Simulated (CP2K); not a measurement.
**PM6 run of CH3FOSn (SMILES F[CH]1[O][SnH2]1)**

Aim: the vertical ionisation energy of CH3FOSn at PM6, from 2 runs. 

The results are computed with CP2K 2026.2.

2 further runs of the same task are left out: 2 set aside as unsound or not needed.

## 1. The system as given

CH3FOSn: 7 atoms, total charge 0, spin state singlet. As SMILES, `F[CH]1[O][SnH2]1`. Geometry: a rough force-field guess.

Bond lengths: F1–C2 1.389 Å, C2–O3 1.375 Å, C2–Sn4 2.071 Å, O3–Sn4 2.007 Å, C2–H5 1.116 Å, Sn4–H6 1.822 Å, Sn4–H7 1.727 Å. Some angles: F1–C2–O3 111.2°, F1–C2–Sn4 118.5°, O3–C2–Sn4 67.8°, C2–O3–Sn4 72.8°, C2–Sn4–O3 39.4°, F1–C2–H5 117.4°, O3–C2–H5 112.9°, Sn4–C2–H5 118.2°, C2–Sn4–H6 116.8°, C2–Sn4–H7 121.0°.

## 2. Energy and gradient at PM6

molecule.xyz reads:

```xyz
7

F      0.329200    -0.802600     1.901100
C      0.747400    -0.369100     0.649900
O      0.227200    -1.158700    -0.348500
Sn    -0.599600     0.659600    -0.540200
H      1.835600    -0.160800     0.516400
H     -2.369000     0.417300    -0.177400
H     -0.109600     1.346200    -2.047000
```

mol.inp reads:

```
&GLOBAL
  PROJECT_NAME mol
  RUN_TYPE ENERGY_FORCE
  PRINT_LEVEL MEDIUM
&END
&FORCE_EVAL
  METHOD Quickstep
  &DFT
    # Quickstep
    &QS
      METHOD PM6
      EPS_DEFAULT 1.0E-10
      &SE
        &COULOMB
          CUTOFF [angstrom] 50
          RC_RANGE [angstrom] 0
        &END
        &EXCHANGE
          CUTOFF [angstrom] 50
          RC_RANGE [angstrom] 0
        &END
      &END
    &END
    # isolated system
    &POISSON
      PERIODIC NONE
      POISSON_SOLVER ANALYTIC
    &END
    # SCF settings
    &SCF
      SCF_GUESS ATOMIC
      EPS_SCF 1.0E-07
      MAX_SCF 80
      ADDED_MOS 2
      &DIAGONALIZATION
        ALGORITHM STANDARD
      &END
      &MIXING
        METHOD DIRECT_P_MIXING
        ALPHA 0.4
      &END
    &END
    &PRINT
      &MOMENTS
        PERIODIC F
        REFERENCE COM
        MAX_MOMENT 1
      &END
      &MO ON
        ENERGIES T
        OCCUPATION_NUMBERS T
        NDIGITS 6
        &EACH
          QS_SCF 0
        &END
        ADD_LAST NUMERIC
      &END
      &HIRSHFELD OFF
      &END
    &END
  &END
  &SUBSYS
    &CELL
      ABC 16.2 14.5 15.9
      PERIODIC NONE
    &END
    &TOPOLOGY
      COORD_FILE_NAME molecule.xyz
      COORD_FILE_FORMAT XYZ
      &CENTER_COORDINATES
      &END
    &END
  &END
  # extra output
  &PRINT
    &FORCES ON
    &END
  &END
&END
```

The run is started by

```sh
OMP_NUM_THREADS=1 cp2k.psmp -i mol.inp > mol.out 2>&1
```

What it wrote:

```text
CP2K| version string:                                       CP2K version 2026.2
[...]
 GLOBAL| Method name                                                        CP2K
[...]
 GLOBAL| Run type                                                   ENERGY_FORCE
[...]
                             - Atoms:                                          7
[...]
                             - Spherical basis functions:                     19
[...]
 Number of electrons:                                                         24
[...]
     1 P_Mix/Diag. 0.40E+00    0.0     0.74496366       -32.2563281225 -3.23E+01
[...]
    23 DIIS/Diag.  0.73E-07    0.0     0.00000007       -36.6284626788 -2.84E-14
  *** SCF run converged in    23 steps ***
  Core-core repulsion energy [eV]:                           1366.28163239916671
  Core Hamiltonian energy [eV]:                             -1656.27893480552075
  Two-electron integral energy [eV]:                        -1413.42771124366118
  Electronic energy [eV]:                                   -2362.99279042735134
  Total energy [eV]:                                         -996.71115802818451
  Atomic reference energy [eV]:                               996.28798824852686
  Heat of formation [kcal/mol]:                                -9.75852771797659
[...]
 SE_DIPOLE| Moment [Debye]          1.08074016      -4.61878417       1.83581279
 SE_DIPOLE| Derivative [a.u.]       0.00000000       0.00000000       0.00000000
 ENERGY| Total FORCE_EVAL ( QS ) energy [hartree]            -36.628462678793085
 FORCES| Atomic forces [hartree/bohr]
 FORCES|   Atom     x               y               z               |f|
 FORCES|      1  1.27386056E-02  1.16529978E-02 -3.70573084E-02   4.08816405E-02
 FORCES|      2  2.65921498E-02 -4.39916228E-03  3.82105710E-02   4.67604833E-02
 FORCES|      3  1.06127021E-02 -4.83438415E-02 -1.66120647E-03   4.95228843E-02
 FORCES|      4 -8.16557075E-02  4.87536302E-02 -2.22704337E-02   9.76757045E-02
 FORCES|      5 -6.88594426E-03 -8.71993661E-03  1.64071885E-02   1.98153819E-02
 FORCES|      6  3.99403623E-02  6.39037370E-03 -6.75560708E-03   4.10086288E-02
 FORCES|      7 -1.34216797E-03 -5.33406127E-03  1.31267961E-02   1.42325823E-02
 FORCES| Sum    -8.32667268E-17 -9.71445147E-17 -3.67761377E-16
 FORCES| Total atomic force                                       3.89382633E-16
[...]
```

Wall time 0.22 s (1 thread of Arm Neoverse V2, shared host).

## 3. The doublet cation

molecule.xyz is that of step 2.

gas.inp reads:

```
&GLOBAL
  PROJECT_NAME gas
  RUN_TYPE ENERGY_FORCE
  PRINT_LEVEL MEDIUM
&END

&FORCE_EVAL
  METHOD Quickstep
  &DFT
    CHARGE 1
    MULTIPLICITY 2
    LSD T
    &QS
      METHOD PM6
      EPS_DEFAULT 1.0E-10
      &SE
        &COULOMB
          CUTOFF [angstrom] 50
          RC_RANGE [angstrom] 0
        &END
        &EXCHANGE
          CUTOFF [angstrom] 50
          RC_RANGE [angstrom] 0
        &END
      &END
    &END
    &POISSON
      PERIODIC NONE
      POISSON_SOLVER ANALYTIC
    &END
    &SCF
      SCF_GUESS ATOMIC
      EPS_SCF 1.0E-07
      MAX_SCF 80
      ADDED_MOS 2
      &DIAGONALIZATION
        ALGORITHM STANDARD
      &END
      &MIXING
        METHOD DIRECT_P_MIXING
        ALPHA 0.4
      &END
    &END
    &PRINT
      &MOMENTS
        PERIODIC F
        REFERENCE COM
        MAX_MOMENT 1
      &END
      &MO ON
        ENERGIES T
        OCCUPATION_NUMBERS T
        NDIGITS 6
        &EACH
          QS_SCF 0
        &END
        ADD_LAST NUMERIC
      &END
      &HIRSHFELD OFF
      &END
    &END
  &END
  &SUBSYS
    &CELL
      ABC [angstrom] 16.2 14.5 15.9
      PERIODIC NONE
    &END
    &TOPOLOGY
      COORD_FILE_NAME molecule.xyz
      COORD_FILE_FORMAT XYZ
      &CENTER_COORDINATES
      &END
    &END
  &END
  &PRINT
    &FORCES ON
    &END
  &END
&END
```

The run is started by

```sh
OMP_NUM_THREADS=1 cp2k.psmp gas.inp > gas.out
```

What it wrote:

```text
CP2K| version string:                                       CP2K version 2026.2
[...]
 GLOBAL| Method name                                                        CP2K
[...]
 GLOBAL| Run type                                                   ENERGY_FORCE
[...]
                             - Atoms:                                          7
[...]
                             - Spherical basis functions:                     19
[...]
 Number of electrons:                                                         12
[...]
     1 P_Mix/Diag. 0.40E+00    0.0     0.41190305       -31.7219585594 -3.17E+01
[...]
    37 DIIS/Diag.  0.55E-07    0.0     0.00000006       -36.3124327301 -9.24E-14
  *** SCF run converged in    37 steps ***
  Core-core repulsion energy [eV]:                           1366.28163239916671
  Core Hamiltonian energy [eV]:                             -1615.17692203842944
  Two-electron integral energy [eV]:                        -1478.43251229103635
  Electronic energy [eV]:                                   -2354.39317818394738
  Total energy [eV]:                                         -988.11154578478079
  Atomic reference energy [eV]:                               996.28798824852686
  Heat of formation [kcal/mol]:                               188.55325746902568
[...]
 SE_DIPOLE| Moment [Debye]          0.06074020      -4.18050565       1.36463585
 SE_DIPOLE| Derivative [a.u.]       0.00000000       0.00000000       0.00000000
 ENERGY| Total FORCE_EVAL ( QS ) energy [hartree]            -36.312432730123959
 FORCES| Atomic forces [hartree/bohr]
 FORCES|   Atom     x               y               z               |f|
 FORCES|      1  1.56315721E-02  1.67097212E-02 -5.02945421E-02   5.52548803E-02
 FORCES|      2  3.85514880E-02 -7.60741072E-02  5.25762702E-02   1.00188578E-01
 FORCES|      3  2.31456605E-02 -2.10955988E-02  3.83539179E-02   4.95153401E-02
 FORCES|      4 -1.21603295E-01  6.83042697E-02 -7.07625531E-02   1.56397486E-01
 FORCES|      5 -2.82154855E-04  3.26929442E-03  1.25294529E-02   1.29520302E-02
 FORCES|      6  4.04299734E-02  8.52148150E-03 -7.42687658E-04   4.13249317E-02
 FORCES|      7  4.12675587E-03  3.64939219E-04  1.83401419E-02   1.88022366E-02
 FORCES| Sum     6.24500451E-17 -1.08246745E-15  9.43689571E-16
 FORCES| Total atomic force                                       1.43742332E-15
[...]
```

Wall time 0.26 s (1 thread of Arm Neoverse V2, shared host).

## 4. What came out

Level: PM6.

| quantity | value |
| --- | --- |
| singlet CH3FOSn: total energy | -36.62846 Eh |
| singlet CH3FOSn: dipole moment | 5.09 D |
| singlet CH3FOSn: HOMO energy | -9.06 eV |
| singlet CH3FOSn: LUMO energy | -0.34 eV |
| singlet CH3FOSn: HOMO–LUMO gap | 8.72 eV |
| singlet CH3FOSn: heat of formation at this unrelaxed shape | -9.8 kcal/mol |
| singlet CH3FOSn: largest force on an atom | 5.023 eV/Å |
| doublet cation: total energy | -36.31243 Eh |
| doublet cation: HOMO energy (highest over α and β) | -15.94 eV |
| doublet cation: LUMO energy (lowest over α and β) | -8.28 eV |
| doublet cation: heat of formation at this unrelaxed shape | 188.6 kcal/mol |
| doublet cation: largest force on an atom | 8.042 eV/Å |
| vertical ionisation energy (to the doublet cation) | 8.600 eV |

Removing an electron at fixed nuclei costs 8.60 eV (198 kcal/mol). The largest force (singlet CH3FOSn) is 5.02 eV/Å: the shape isn't a stationary point for this species at this level.
